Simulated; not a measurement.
**Monolayer BiBH2 (chair type, a generated structure): simulated STM**

The task: relax monolayer BiBH2 (chair type, a generated structure) and compute the vacuum tail of its states by energy, as an STM tip samples it.

Program: an electronic-structure code. Level of theory: DFT PBE+D3(BJ), scalar-relativistic, plane waves, PAW. These are calculated values, not measurements.

## (1) The system as given

Symmetry: P3m1, No. 156, trigonal system. Conventional cell: a = 3.789 Å, b = 3.789 Å, c = 20.713 Å, α = 90.00°, β = 90.00°, γ = 120.00°. B (site symmetry 3m) has 1 H at 1.15 Å as nearest neighbours. Around Bi (site symmetry 3m) lie 1 H at 1.79 Å and 3 B at 2.32 Å. H (site symmetry 3m) has 1 B at 1.15 Å as nearest neighbours. Around H (site symmetry 3m) lie 1 Bi at 1.79 Å.

Coordinates:

```cif
data_structure
_symmetry_space_group_name_H-M 'P 1'
_symmetry_Int_Tables_number 1
_cell_length_a 3.7886
_cell_length_b 3.7886
_cell_length_c 20.7133
_cell_angle_alpha 90.000
_cell_angle_beta 90.000
_cell_angle_gamma 120.000
_cell_volume 257.47
loop_
_atom_site_label
_atom_site_type_symbol
_atom_site_fract_x
_atom_site_fract_y
_atom_site_fract_z
_atom_site_occupancy
B1 B 0.33333 0.66667 0.53412 1
Bi1 Bi 0.66667 0.33333 0.49678 1
H1 H 0.33333 0.66667 0.58964 1
H2 H 0.66667 0.33333 0.41036 1
```

Free-standing sheet.

## (2) Relaxing the sheet and its cell in the plane

input.yaml

```yaml
crystal:
  lattice:
    - [3.78856, 0.0, 0.0]
    - [-1.89428, 3.2809892, 0.0]
    - [0.0, 0.0, 20.7133334925]
  atoms:
    - { symbol: B, position: [0.33333333, 0.66666667, 0.5341165139] }
    - { symbol: Bi, position: [0.66666667, 0.33333333, 0.4967814613] }
    - { symbol: H, position: [0.33333333, 0.66666667, 0.5896363083] }
    - { symbol: H, position: [0.66666667, 0.33333333, 0.4103636917] }
basis:
  ecutwfc: 600.0
  fft_grid_basis: typed
kpoints:
  mp_grid: { grid: [12, 12, 1] }
hamiltonian:
  xc: pbe
  dispersion: d3bj
  pseudopotentials: { kind: paw }
scf:
  occupations: { method: gaussian, width: 0.05 }
output:
  forces: true
  eigenvalues: true
  stress: true
efield:
  axis: 3
  dipole_correction: true
  ramp_width: 0.04
relax:
  adjacent_minimum: "off"
  f_tol: 0.02
  max_steps: 60
  cell: { fix: [c, alpha, beta], stress_tol: 0.05 }
```

The run is started by

```console
> dft run input.yaml --threads 1 --pin off --max-ram 2211MiB --backend cpu --events-out ev --progress --plain --runs-dir out
```

Output, cut to the lines that bear on the results:

```text
Warning: RAYON_NUM_THREADS=1 ignored (pool sized by the plan → 1); use --threads N
[...]
Pseudopotentials: kind: paw
Pseudopotential: B, paw, valence charge 3, recommended cutoff 420 eV (normal), B.paw
Pseudopotential: Bi, paw, valence charge 15, recommended cutoff 420 eV (normal), Bi.paw
Pseudopotential: H, paw, valence charge 1, recommended cutoff 420 eV (normal), H.paw
Functional definition: PBE
[...]
Crystal: 4 atoms, lattice volume = 257.471 Å³
Basis set: ecut = 600 eV, 8537 PW (Γ), exchange–correlation on 64×64×360 points (8 copies of the dense FFT grid, shifted against one another)
Bands: 14, of which v1, the nominal top of the filled ones, is band 10 counted from 1 (9 counted from 0)
Symmetry: 6 space group operations
Space group: P3m1 (ITA 156), of the structure as read, at distance tolerance 6.4e-5 Å
k-points: 19 of 144 (time reversal used)
[...]
SCF iter   1: F=—  HF=-12582.948927 eV  |F-HF|=—  |Δ(HF+E_count)|=         —  Δρ=3.62e-3  dr2=3.06e-1  ethr=1.77e-3  p=0.064 e·Å  D=4.51e-2 V/Å  ΔV_dip=-0.93 eV  dr2_dipole=6.28e-2  V_vac-E_F(+/−)=3.46/4.40 eV  ⟨swp⟩=6.5  Hψ=1814  notcnv=0
[...]
relax step   1: F+E_penalty+E_count = -12582.89133182 eV  Δ(F+E_penalty+E_count) = +0.000e0 eV  max|allowed force component| = 1.878e0 eV/Å  Δτ_max = 0.0000 Å  P = +0.782 GPa  Ω = 257.471 Å³  fix = [c, alpha, beta]  reactions: c +0.653 GPa  (9 SCF iters, dr2 threshold 1.00e-7 eV, accepted)
[...]
Work function:   Φ+ = 3.9528 eV   Φ− = 4.0323 eV
Levels:          The Fermi level and band energies are counted from a zero that moves with the ramp; work functions are not
[...]
--- Forces (eV/Å), atoms counted from 1 ---
  atom   1  B      0.00000000    -0.00000000    -0.00413350
  atom   2  Bi     0.00000000     0.00000000     0.00027916
  atom   3  H     -0.00000000     0.00000000     0.00403642
  atom   4  H      0.00000000    -0.00000000    -0.00018180
[...]
--- Stress (GPa, compression-positive) ---
        0.000587       0.000000      -0.000000
        0.000000       0.000587       0.000000
       -0.000000       0.000000       0.001936
  P = ⅓ Tr σ = 0.0010 GPa (0.010 kbar)
--- Band table (eV; the first three rows and the last of 19) ---
  k-point 0: bands = ["-24.8091", "-24.7171", "-24.7171", "-24.6613", "-24.6613", "-14.8783", "-8.7573", "-4.9330", "-2.3659", "-2.3659", "-0.9711", "1.2976", "1.7511", "2.2515"]
[...]
--- Relaxed structure (6 steps of the walk, 6 accepted, 1 SCFs on fresh bases) ---
  F+E_penalty+E_count = -12582.99739517 eV   max|allowed force component| = 4.134e-3 eV/Å   (the final SCF, on the basis selected at the relaxed cell)
  cell:  # Å, volume = 272.5746 Å³
    - [3.8980943696369534, 0.0, -5.415014111768658e-82]
    - [-1.9490471848184767, 3.375848750454689, 3.1135398095309337e-81]
    - [-2.960570592202682e-81, 1.7946916352254968e-80, 20.7133334925]
  atoms:
    - { symbol: B, position: [0.3333333333333334, 0.6666666666666667, 0.5306741145437309] }
    - { symbol: Bi, position: [0.6666666666666667, 0.33333333333333337, 0.49903311399116673] }
    - { symbol: H, position: [0.3333333333333334, 0.6666666666666667, 0.5888523771277393] }
    - { symbol: H, position: [0.6666666666666667, 0.33333333333333337, 0.41233836953736325] }
```

Run time: 2 min. Hardware: 1 thread of Arm Neoverse V1, shared host; peak memory 0.56 GiB.

The steps of the relaxation:

| step | energy from step 1 (eV/cell) | largest force component (eV/Å) |
| --- | --- | --- |
| 1 | 0.0000 | 1.8780 |
| 2 | -0.0128 | 0.9854 |
| 3 | -0.1036 | 0.0491 |
| 4 | -0.1044 | 0.0272 |
| 5 | -0.1059 | 0.0201 |
| 6 | -0.1060 | 0.0042 |
| 7 | -0.1061 | 0.0041 |

Step 1 is the start. Step 7 repeats the geometry before it on a plane-wave basis chosen anew for that cell, so its energy need not be comparable with the rows above.

|  | before | after | change |
| --- | --- | --- | --- |
| a (Å) | 3.789 | 3.898 | +2.9 % |
| b (Å) | 3.789 | 3.898 | +2.9 % |
| γ (°) | 120.00 | 120.00 | -0.0 % |
| thickness between outer atoms (Å) | 3.713 | 3.656 | -1.5 % |

A dipole layer in the vacuum cancels the field that periodic copies would set up if the slab's two faces differ.

This gives gap on the mesh 1.39 eV; dipole along +c 0.006 e·Å per cell.

## (3) The cell for the images

Clean surface before relaxation. Its planes from the bottom up:

| plane | atoms per cell | height over the lowest (Å) |
| --- | --- | --- |
| 1 | H | 0.00 |
| 2 | Bi | 1.80 |
| 3 | B | 2.45 |
| 4 | H | 3.66 |

## (4) Relaxing the atoms

input.yaml

```yaml
crystal:
  lattice:
    - [3.8980943696, 0.0, 0.0]
    - [-1.9490471848, 3.3758487505, 0.0]
    - [0.0, 0.0, 20.6561935053]
  atoms:
    - { symbol: B, position: [0.3333333333, 0.6666666667, 0.5301619462] }
    - { symbol: Bi, position: [0.6666666667, 0.3333333333, 0.4984334191] }
    - { symbol: H, position: [0.3333333333, 0.6666666667, 0.5885011438] }
    - { symbol: H, position: [0.6666666667, 0.3333333333, 0.4114988562] }
basis:
  ecutwfc: 600.0
  fft_grid_basis: typed
kpoints:
  mp_grid: { grid: [9, 9, 1] }
hamiltonian:
  xc: pbe
  dispersion: d3bj
  pseudopotentials: { kind: paw }
scf:
  occupations: { method: gaussian, width: 0.05 }
output:
  forces: true
  eigenvalues: true
efield:
  axis: 3
  dipole_correction: true
  ramp_width: 0.04
relax:
  adjacent_minimum: "off"
  f_tol: 0.04
  max_steps: 40
```

The run is started by

```console
> dft run input.yaml --threads 1 --pin off --max-ram 2211MiB --backend cpu --events-out ev --progress --plain --runs-dir out
```

Output:

```text
Warning: RAYON_NUM_THREADS=1 ignored (pool sized by the plan → 1); use --threads N
Engine: dft, aarch64-unknown-linux-gnu
[... 5 set-up lines as earlier in the session ...]
  parameter kappa = 0.804
  parameter beta = 0.06672455060314922
  exchange = pbe_x(kappa = kappa, mu = beta*pi^2/3)
  correlation = pbe_c(beta = beta)
Crystal: 4 atoms, lattice volume = 271.823 Å³
Basis set: ecut = 600 eV, 9065 PW (Γ), exchange–correlation on 64×64×360 points (8 copies of the dense FFT grid, shifted against one another)
Bands: 14, of which v1, the nominal top of the filled ones, is band 10 counted from 1 (9 counted from 0)
[... 1 set-up line as earlier in the session ...]
Space group: P3m1 (ITA 156), of the structure as read, at distance tolerance 6.5e-5 Å
k-points: 12 of 81 (time reversal used)
Non-local potential: B, projectors of the file, l = 0: 2, l = 1: 2, l = 2: 1
Non-local potential: Bi, projectors of the file, l = 0: 2, l = 1: 2, l = 2: 2, l = 3: 2
Non-local potential: H, projectors of the file, l = 0: 2, l = 1: 1
PAW form: soft (Blöchl's): semilocal exchange-correlation on the pseudo side does not see the compensation charge
PAW one-centre angular grid: B, 110 points (default); XC on 64 Gauss nodes
PAW one-centre angular grid: Bi, 590 points (default); XC on 64 Gauss nodes
PAW one-centre angular grid: H, 110 points (default); XC on 64 Gauss nodes
Initial density: superposition of atomic densities (neutral atoms: chi_scale 0, normalization atom), corrected by the library's trained network
Initial wavefunctions: pseudopotential atomic-orbital guess
Functional: x = pbe(κ = 0.804, μ = 0.2195149727645171), c = pbe(β = 0.06672455060314922)
SCF iter   1: F=—  HF=-12583.031967 eV  |F-HF|=—  |Δ(HF+E_count)|=         —  Δρ=3.00e-3  dr2=1.96e-1  ethr=1.77e-3  p=0.066 e·Å  D=4.39e-2 V/Å  ΔV_dip=-0.91 eV  dr2_dipole=3.76e-2  V_vac-E_F(+/−)=4.03/4.94 eV  ⟨swp⟩=6.5  Hψ=1149  notcnv=0
efield: sawtooth ramp at fractional position 0.9800 (placed from the atoms, in the widest stretch of the axis that holds none; the zero of the levels goes with the place), width 0.0400; the density the first Hamiltonian is built on has a dipole p = 0.066 e·Å; the dipole correction subtracts the counter field D = 4.39e-2 V/Å, which shifts the + side's vacuum level by -0.91 eV against the − side's; the planar-averaged density in the ramp window peaks in size at 1.4e-5 e/Å³
preconditioner: auto → none  [insulator: Δε(μ)=1.453 eV  Ē_g=9.566 eV  σ=0.050 eV  W_gap=1.00  n_scr=10 (ndim 8)  ℏωp=7.1 eV  f_vac=0.720  D(μ)=0.00/eV (n_scr^D=0)  ε∞_Penn≈1.6]
SCF iter   2: F=—  HF=-12583.095028 eV  |F-HF|=—  |Δ(HF+E_count)|=   6.31e-2  Δρ=5.50e-3  dr2=4.72e-1  ethr=9.78e-4  p=-0.102 e·Å  D=-6.81e-2 V/Å  ΔV_dip=1.41 eV  dr2_dipole=9.52e-2  V_vac-E_F(+/−)=4.69/3.28 eV  ⟨swp⟩=3.8  Hψ=496  notcnv=0  recentre
SCF iter   3: F=—  HF=-12582.994376 eV  |F-HF|=—  |Δ(HF+E_count)|=   1.01e-1  Δρ=8.23e-4  dr2=4.35e-3  ethr=9.78e-4  p=0.007 e·Å  D=4.45e-3 V/Å  ΔV_dip=-0.09 eV  dr2_dipole=1.96e-4  V_vac-E_F(+/−)=4.16/4.25 eV  ⟨swp⟩=4.7  Hψ=575  notcnv=0
SCF iter   4: F=—  HF=-12582.995764 eV  |F-HF|=—  |Δ(HF+E_count)|=   1.39e-3  Δρ=3.00e-4  dr2=3.90e-4  ethr=2.17e-5  p=0.005 e·Å  D=3.60e-3 V/Å  ΔV_dip=-0.07 eV  dr2_dipole=8.48e-6  V_vac-E_F(+/−)=3.97/4.05 eV  ⟨swp⟩=2.0  Hψ=278  notcnv=0
SCF iter   5: F=—  HF=-12582.995932 eV  |F-HF|=—  |Δ(HF+E_count)|=   1.69e-4  Δρ=1.03e-4  dr2=2.83e-5  ethr=1.95e-6  p=0.005 e·Å  D=3.40e-3 V/Å  ΔV_dip=-0.07 eV  dr2_dipole=6.13e-9  V_vac-E_F(+/−)=3.96/4.03 eV  ⟨swp⟩=2.0  Hψ=252  notcnv=0
SCF iter   6: F=-12582.995959 eV  HF=-12582.995958 eV  |F-HF|=4.48e-7  |Δ(HF+E_count)|=   2.61e-5  Δρ=2.00e-5  dr2=1.69e-6  ethr=1.41e-7  p=0.006 e·Å  D=3.70e-3 V/Å  ΔV_dip=-0.08 eV  dr2_dipole=2.33e-7  V_vac-E_F(+/−)=3.95/4.03 eV  ⟨swp⟩=10.5  Hψ=1031  notcnv=0
SCF 1 converged in 6 iterations: F = -12582.995959 eV  dr2 = 1.69e-6
relax step   1: F+E_penalty+E_count = -12582.99595873 eV  Δ(F+E_penalty+E_count) = +0.000e0 eV  max|allowed force component| = 4.599e-3 eV/Å  Δτ_max = 0.0000 Å  (6 SCF iters, dr2 threshold 4.00e-5 eV, accepted)
Initial density: handed on by an earlier stage of this run
Initial wavefunctions: those handed on with the density
iter 1 solved again at ethr=8.44e-9 eV; its pass at ethr=3.10e-3 eV (dr2=1.69e-6 eV) is discarded
SCF iter   1: F=—  HF=-12582.995957 eV  |F-HF|=—  |Δ(HF+E_count)|=         —  Δρ=2.00e-5  dr2=1.69e-6  ethr=8.44e-9  p=0.006 e·Å  D=3.70e-3 V/Å  ΔV_dip=-0.08 eV  dr2_dipole=2.34e-7  V_vac-E_F(+/−)=3.95/4.03 eV  ⟨swp⟩=1.0  Hψ=624  notcnv=0
efield: sawtooth ramp at fractional position 0.9800 (handed on by an earlier solve), width 0.0400; the density the first Hamiltonian is built on has a dipole p = 0.006 e·Å; the dipole correction subtracts the counter field D = 3.70e-3 V/Å, which shifts the + side's vacuum level by -0.08 eV against the − side's; the planar-averaged density in the ramp window peaks in size at 1.9e-6 e/Å³
preconditioner: auto → none  [insulator: Δε(μ)=1.394 eV  Ē_g=9.547 eV  σ=0.050 eV  W_gap=1.00  n_scr=10 (ndim 8)  ℏωp=7.1 eV  f_vac=0.728  D(μ)=0.00/eV (n_scr^D=0)  ε∞_Penn≈1.6]
SCF iter   2: F=—  HF=-12582.995960 eV  |F-HF|=—  |Δ(HF+E_count)|=   2.16e-6  Δρ=1.32e-5  dr2=2.15e-6  ethr=8.44e-9  p=0.006 e·Å  D=3.98e-3 V/Å  ΔV_dip=-0.08 eV  dr2_dipole=3.89e-7  V_vac-E_F(+/−)=3.95/4.03 eV  ⟨swp⟩=2.0  Hψ=204  notcnv=0
SCF iter   3: F=—  HF=-12582.995959 eV  |F-HF|=—  |Δ(HF+E_count)|=   1.54e-7  Δρ=7.04e-6  dr2=3.45e-7  ethr=8.44e-9  p=0.006 e·Å  D=3.79e-3 V/Å  ΔV_dip=-0.08 eV  dr2_dipole=5.68e-8  V_vac-E_F(+/−)=3.95/4.03 eV  ⟨swp⟩=3.0  Hψ=277  notcnv=0
SCF iter   4: F=-12582.995960 eV  HF=-12582.995960 eV  |F-HF|=5.77e-8  |Δ(HF+E_count)|=   2.15e-7  Δρ=2.70e-6  dr2=2.59e-8  ethr=5.00e-10  p=0.006 e·Å  D=3.83e-3 V/Å  ΔV_dip=-0.08 eV  dr2_dipole=2.65e-9  V_vac-E_F(+/−)=3.95/4.03 eV  ⟨swp⟩=5.2  Hψ=801  notcnv=0
SCF 2 converged in 4 iterations: F = -12582.995960 eV  dr2 = 2.59e-8
relax step   2: F+E_penalty+E_count = -12582.99595975 eV  Δ(F+E_penalty+E_count) = -1.016e-6 eV  max|allowed force component| = 3.738e-3 eV/Å  Δτ_max = 0.0000 Å  (4 SCF iters, accepted)
SCF converged after 4 iterations
Free energy (F): -12582.995960 eV
Harris-Foulkes:  -12582.995960 eV  (|F-HF|=5.77e-8)
Internal energy: -12582.995960 eV  (E = F + TS)
E sigma→0 (E₀):  -12582.995960 eV
Fermi energy:    -1.661145 eV
Dipole field:    D = 0.003893 V/Å  (p = 0.005847 e·Å, saw-weighted, corrected)
Work function:   Φ+ = 3.9520 eV   Φ− = 4.0325 eV
Levels:          The Fermi level and band energies are counted from a zero that moves with the ramp; work functions are not
--- Per-component energies (eV) ---
  E_band       = -323.048613
  E_kinetic    = 375.696439
  E_local      = -8758.294746  (includes V_loc(G=0)·N_el)
  E_nonlocal   = 574.915880
  E_hartree    = 3989.445095
  E_xc         = -198.100758
  E_vxc        = -201.539144  (∫ρ·V_xc dr)
  E_paw        = -10745.121586  (= ΣΔE_a)
  E_vpaw       = -292.711746  (= ΣTr[D̂ρ^β])
  E_aug_tail   = -0.000225  (compensation charges beyond the density's cutoff)
  E_efield     = 0.000011  (sawtooth field / dipole correction)
  E_vefield    = -0.005363  (∫n·V_field dr)
  E_ewald      = 2178.831012
  E_disp       = -0.367082  (pairwise vdW)
  E_smearing   = -0.000000  (= −TS)
  E_closure    = -0.000000  (closes the sum)
  Σ components = -12582.995960   (vs F -12582.995960, Δ=0.00e0)
--- Forces (eV/Å), atoms counted from 1 ---
  atom   1  B      0.00000000    -0.00000000    -0.00374407
  atom   2  Bi     0.00000000     0.00000000     0.00065043
  atom   3  H      0.00000000     0.00000000     0.00349701
  atom   4  H      0.00000000     0.00000000    -0.00042697
  max |Σ_I F_I| component: 2.36e-5 eV/Å
--- Band table (eV; the first three rows and the last of 12) ---
  k-point 0: bands = ["-24.8023", "-24.7101", "-24.7101", "-24.6544", "-24.6544", "-14.8714", "-8.7499", "-4.9262", "-2.3588", "-2.3588", "-0.9647", "1.3041", "1.7546", "2.2585"]
  k-point 1: bands = ["-24.7982", "-24.7114", "-24.7055", "-24.6563", "-24.6522", "-14.7426", "-8.7194", "-4.9726", "-3.5611", "-2.6625", "-0.0612", "1.3227", "1.7313", "2.3004"]
  k-point 2: bands = ["-24.7888", "-24.7145", "-24.6968", "-24.6603", "-24.6436", "-14.3711", "-8.7245", "-5.4142", "-4.7343", "-3.2729", "0.1261", "1.4626", "2.1872", "2.8467"]
  k-point 11: bands = ["-24.7607", "-24.7138", "-24.6993", "-24.6484", "-24.6350", "-12.9529", "-9.7754", "-6.1260", "-5.6857", "-5.4896", "1.2698", "2.0790", "3.2580", "3.4510"]
--- Relaxed structure (2 steps of the walk, 2 accepted, 0 SCFs on fresh bases) ---
  F+E_penalty+E_count = -12582.99595975 eV   max|allowed force component| = 3.738e-3 eV/Å
  atoms:
    - { symbol: B, position: [0.33333333333333326, 0.6666666666666666, 0.5301619462] }
    - { symbol: Bi, position: [0.6666666666666666, 0.3333333333333333, 0.4984334191] }
    - { symbol: H, position: [0.33333333333333326, 0.6666666666666666, 0.5885011438] }
    - { symbol: H, position: [0.6666666666666666, 0.3333333333333333, 0.4114988562] }
```

It took 20 s on 1 thread of Arm Neoverse V1, shared host; peak memory 0.51 GiB.

Step by step:

| step | energy from step 1 (eV/cell) | largest force component (eV/Å) |
| --- | --- | --- |
| 1 | 0.0000 | 0.0046 |
| 2 | 0.0000 | 0.0037 |

Step 1 is the start.

Read from this run: gap on the mesh 1.39 eV; dipole along +c 0.006 e·Å per cell.

(Continued in part 2 of 2.)
